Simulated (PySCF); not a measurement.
**SiF3 (SMILES F[Si](F)F): UMP2/6-311++G(2d,2p)**

Aim: the vertical electron affinity of SiF3 at UMP2/6-311++G(2d,2p), from 2 runs. The job is set up through a Python script.

The results are computed with PySCF 2.14.0.

2 further runs of the same task are left out: 1 that didn't finish, 1 set aside as unsound or not needed.

### 1 The structure to begin with

The species is SiF3 (4 atoms), meant as a doublet with charge 0. SMILES: `F[Si](F)F`. The coordinates come from a GFN2-xTB relaxation.

Bond lengths: F1–Si2 1.590 Å, Si2–F3 1.590 Å, Si2–F4 1.590 Å. Angles: F1–Si2–F3 104.5°, F1–Si2–F4 104.3°, F3–Si2–F4 104.5°.

### 2 Energy and one-electron properties at UMP2/6-311++G(2d,2p)

File run.py:

```python
# F[Si](F)F
from pyscf import gto, scf, mp

molecule = gto.M(
    atom='''
F
Si 1 1.590252
F 2 1.590274 1 104.5386
F 2 1.590329 1 104.31056 3 -109.43929
''',
    max_memory=1860,
    verbose=4,
    basis='6-311++g(2d,2p)',
    spin=1,
)

mf = scf.UHF(molecule)
mf.max_cycle = 100
mf.kernel()
if not mf.converged:
    mf = mf.newton().run(mf.mo_coeff, mf.mo_occ)

pt = mp.MP2(mf).run()
e_tot = pt.e_tot
print('Final energy', e_tot)
mf.analyze()
quad = mf.quad_moment()
dm_corr = pt.make_rdm1(ao_repr=True)
dip_corr = mf.dip_moment(molecule, dm_corr)
```

Run with:

```
OMP_NUM_THREADS=1 python run.py
```

The log of the run:

```text
PySCF version 2.14.0

[INPUT] num. atoms = 4
[INPUT] num. electrons = 41
[INPUT] charge = 0
[INPUT] spin (= nelec alpha-beta = 2S) = 1
[INPUT] symmetry False subgroup None
[INPUT] Mole.unit = angstrom
[INPUT] Symbol           X                Y                Z      unit          X                Y                Z       unit  Magmom
[INPUT]  1 F      0.000000000000   0.000000000000   0.000000000000 AA    0.000000000000   0.000000000000   0.000000000000 Bohr   0.0
[INPUT]  2 Si     1.590252000000   0.000000000000   0.000000000000 AA    3.005140749042   0.000000000000   0.000000000000 Bohr   0.0
[INPUT]  3 F      1.989461957660   0.000000000000   1.539351423419 AA    3.759538235218   0.000000000000   2.908952599721 Bohr   0.0
[INPUT]  4 F      1.983345712881   1.453137227174  -0.512850719152 AA    3.747980207676   2.746031380769  -0.969147401983 Bohr   0.0

nuclear repulsion = 176.933576885465
number of shells = 48
number of NR pGTOs = 174
number of NR cGTOs = 116
basis = 6-311++g(2d,2p)
ecp = {}

[... 65 lines left out ...]
converged SCF energy = -587.51166185176  <S^2> = 0.75188906  2S+1 = 2.0018882
[... 7 lines left out ...]
Final energy -588.4736449712784
[... 1 line left out ...]
Total Energy =                        -587.511661851759527
Nuclear Repulsion Energy =             176.933576885465015
One-electron Energy =                -1171.311636019172511
Two-electron Energy =                  406.866397281947911
Two-electron Coulomb Energy =          457.687600478725756
DFT Exchange-Correlation Energy =      -50.821203196777844
[... 3 lines left out ...]
MO #1   energy= -68.9280689156069  | -68.9201009469203  occ= 1 | 1
MO #2   energy= -26.3244401133761  | -26.3207726068932  occ= 1 | 1
MO #3   energy= -26.3242546402876  | -26.3205948929383  occ= 1 | 1
[... 1 line left out ...]
MO #116 energy= 143.985929882357   | 143.993545547073   occ= 0 | 0
[... 102 lines left out ...]
spin_pop of  3 F 3px       0.00083
spin_pop of  3 F 3py       0.00107
spin_pop of  3 F 3pz       0.00142
spin_pop of  3 F 4px      -0.00001
spin_pop of  3 F 4py      -0.00008
spin_pop of  3 F 4pz       0.00003
spin_pop of  3 F 5px      -0.00002
spin_pop of  3 F 5py       0.00006
spin_pop of  3 F 5pz      -0.00002
spin_pop of  3 F 3dxy      0.00004
spin_pop of  3 F 3dyz      0.00005
spin_pop of  3 F 3dz^2     0.00002
spin_pop of  3 F 3dxz      0.00002
spin_pop of  3 F 3dx2-y2    0.00003
spin_pop of  3 F 4dxy     -0.00000
spin_pop of  3 F 4dyz     -0.00000
spin_pop of  3 F 4dz^2     0.00002
spin_pop of  3 F 4dxz      0.00002
spin_pop of  3 F 4dx2-y2    0.00002
 ** Mulliken Spin Density (per atom)  **
spin density of  0 F =      0.04292
spin density of  1 Si =      0.87117
spin density of  2 F =      0.04301
spin density of  3 F =      0.04290
 ** Mulliken pop alpha/beta on meta-lowdin orthogonal AOs **
 ** Mulliken pop       alpha | beta **
pop of  0 F 1s        1.00000 | 1.00000
pop of  0 F 2s        0.92094 | 0.91772
pop of  0 F 3s        0.00075 | 0.00069
[... 113 lines of this table left out ...]
In total            21.00000 | 20.00000
 ** Mulliken atomic charges   ( Nelec_alpha | Nelec_beta ) **
charge of  0F =     -0.54716  (     4.79504      4.75212 )
charge of  1Si =      1.64141  (     6.61488      5.74371 )
charge of  2F =     -0.54705  (     4.79503      4.75202 )
charge of  3F =     -0.54721  (     4.79505      4.75215 )
Dipole moment(X, Y, Z, Debye):  0.93810, -1.70878, -1.20262
Traceless quadrupole moment (Debye*A):

Dipole moment(X, Y, Z, Debye):  0.90395, -1.64657, -1.15870
```

Run time: 8.1 s. Hardware: 1 thread of Arm Neoverse V2, shared host; peak memory 0.48 GiB.

Atomic charges (e):

| atom | Mulliken |
| --- | --- |
| F1 | -0.612 |
| Si2 | +1.835 |
| F3 | -0.612 |
| F4 | -0.612 |

### 3 The singlet anion, same level

File job.py:

```python
import numpy
from pyscf import gto, scf, mp, lo

mol = gto.M(
    atom='''
F
Si 1 1.590252
F 2 1.590274 1 104.5386
F 2 1.590329 1 104.31056 3 -109.43929
''',
    basis='6-311++g(2d,2p)',
    verbose=4,
    max_memory=1860,
    charge=-1,
    spin=0,
)

mf = mol.RHF()
mf.max_cycle = 100
mf.kernel()
if not mf.converged:
    mf = mf.newton().run(mf.mo_coeff, mf.mo_occ)

pt = mp.MP2(mf).run()
e_final = pt.e_tot
print('E = %.10f Eh' % e_final)
mf.analyze()
quad = mf.quad_moment()
occ = mf.mo_coeff[:, mf.mo_occ > 0]
iaos = lo.vec_lowdin(lo.iao.iao(mol, occ), mf.get_ovlp())
c = iaos.T @ mf.get_ovlp() @ occ
pop_iao, q_iao = scf.hf.mulliken_pop(lo.iao.reference_mol(mol), (c * mf.mo_occ[mf.mo_occ > 0]) @ c.T, numpy.eye(c.shape[0]), verbose=0)
print('IAO charges', numpy.round(q_iao, 4))
dm_corr = pt.make_rdm1(ao_repr=True)
dip_corr = mf.dip_moment(mol, dm_corr)
```

Run with:

```
OMP_NUM_THREADS=1 python job.py
```

The log of the run:

```text
PySCF version 2.14.0

[INPUT] num. atoms = 4
[INPUT] num. electrons = 42
[INPUT] charge = -1
[INPUT] spin (= nelec alpha-beta = 2S) = 0
[INPUT] symmetry False subgroup None
[INPUT] Mole.unit = angstrom
[INPUT] Symbol           X                Y                Z      unit          X                Y                Z       unit  Magmom
[INPUT]  1 F      0.000000000000   0.000000000000   0.000000000000 AA    0.000000000000   0.000000000000   0.000000000000 Bohr   0.0
[INPUT]  2 Si     1.590252000000   0.000000000000   0.000000000000 AA    3.005140749042   0.000000000000   0.000000000000 Bohr   0.0
[INPUT]  3 F      1.989461957660   0.000000000000   1.539351423419 AA    3.759538235218   0.000000000000   2.908952599721 Bohr   0.0
[INPUT]  4 F      1.983345712881   1.453137227174  -0.512850719152 AA    3.747980207676   2.746031380769  -0.969147401983 Bohr   0.0

nuclear repulsion = 176.933576885465
number of shells = 48
number of NR pGTOs = 174
number of NR cGTOs = 116
basis = 6-311++g(2d,2p)
ecp = {}

[... 51 lines left out ...]
Two-electron Coulomb Energy =          468.156661755307368
[... 10 lines left out ...]
MO #8   energy= -4.05649184029723  occ= 2
[... 8 lines left out ...]
MO #17  energy= -0.475204305067662 occ= 2
[... 8 lines left out ...]
MO #26  energy= 0.384639861539242  occ= 0
[... 8 lines left out ...]
MO #35  energy= 0.576265695374797  occ= 0
[... 8 lines left out ...]
MO #44  energy= 0.86355635514983   occ= 0
[... 8 lines left out ...]
MO #53  energy= 1.77667286792552   occ= 0
[... 8 lines left out ...]
MO #62  energy= 2.02390318112863   occ= 0
[... 8 lines left out ...]
MO #71  energy= 2.5064237808488    occ= 0
[... 8 lines left out ...]
MO #80  energy= 3.05382704673858   occ= 0
[... 8 lines left out ...]
MO #89  energy= 7.17917407010863   occ= 0
[... 8 lines left out ...]
MO #98  energy= 9.88444412967561   occ= 0
[... 8 lines left out ...]
MO #107 energy= 10.2992993557969   occ= 0
[... 8 lines left out ...]
MO #116 energy= 144.29853777734    occ= 0
[... 96 lines left out ...]
pop of  3 F 2px           1.93413
pop of  3 F 2py           1.86557
pop of  3 F 2pz           1.93011
pop of  3 F 3px           0.00215
pop of  3 F 3py           0.00230
pop of  3 F 3pz           0.00268
pop of  3 F 4px           0.00352
pop of  3 F 4py           0.00607
pop of  3 F 4pz           0.00360
pop of  3 F 5px           0.00081
pop of  3 F 5py           0.00100
pop of  3 F 5pz           0.00082
pop of  3 F 3dxy          0.00201
pop of  3 F 3dyz          0.00240
pop of  3 F 3dz^2         0.00115
pop of  3 F 3dxz          0.00045
pop of  3 F 3dx2-y2       0.00270
pop of  3 F 4dxy          0.00023
pop of  3 F 4dyz          0.00027
pop of  3 F 4dz^2         0.00016
pop of  3 F 4dxz          0.00005
pop of  3 F 4dx2-y2       0.00037
 ** Mulliken atomic charges  **
charge of    0F =     -0.61466
charge of    1Si =      0.84398
charge of    2F =     -0.61463
charge of    3F =     -0.61469

WARN: System has nonzero charge -1; the dipole moment is origin-dependent.
Location of origin: [0. 0. 0.]

Dipole moment(X, Y, Z, Debye): -8.04532,  0.74054,  0.53144
Traceless quadrupole moment (Debye*A):

IAO charges [-0.636   0.9079 -0.6359 -0.636 ]

WARN: System has nonzero charge -1; the dipole moment is origin-dependent.
Location of origin: [0. 0. 0.]

Dipole moment(X, Y, Z, Debye): -8.05161,  0.75199,  0.53940
```

Wall time 3.9 s (1 thread of Arm Neoverse V2, shared host); peak memory 0.43 GiB.

Atomic charges (e):

| atom | Mulliken | IAO |
| --- | --- | --- |
| F1 | -0.553 | -0.636 |
| Si2 | +0.659 | +0.908 |
| F3 | -0.553 | -0.636 |
| F4 | -0.553 | -0.636 |

### 4 What came out

At UMP2/6-311++G(2d,2p):

| quantity | value |
| --- | --- |
| doublet SiF3: total energy | -588.47364 Eh |
| doublet SiF3: dipole moment (correlated density) | 2.21 D |
| doublet SiF3: HOMO energy (Hartree–Fock orbitals) (highest over α and β) | -12.26 eV |
| doublet SiF3: LUMO energy (Hartree–Fock orbitals) (lowest over α and β) | -0.30 eV |
| doublet SiF3: correlation energy | -962.0 mEh |
| doublet SiF3: ⟨S²⟩ of the reference determinant | 0.752 |
| singlet anion: total energy | -588.53713 Eh |
| singlet anion: HOMO energy (Hartree–Fock orbitals) | -2.07 eV |
| singlet anion: LUMO energy (Hartree–Fock orbitals) | 5.58 eV |
| singlet anion: HOMO–LUMO gap (to an unbound level, set by the basis) | 7.65 eV |
| singlet anion: correlation energy | -990.7 mEh |
| vertical electron affinity (to the singlet anion) | 1.727 eV |

**Reading.** At fixed nuclei the extra electron is bound by 1.73 eV (167 kJ/mol). Mulliken charges (doublet SiF3) of the mean-field density run from -0.61 on F1 to +1.84 on Si2; in a basis this large or diffuse they mean little.
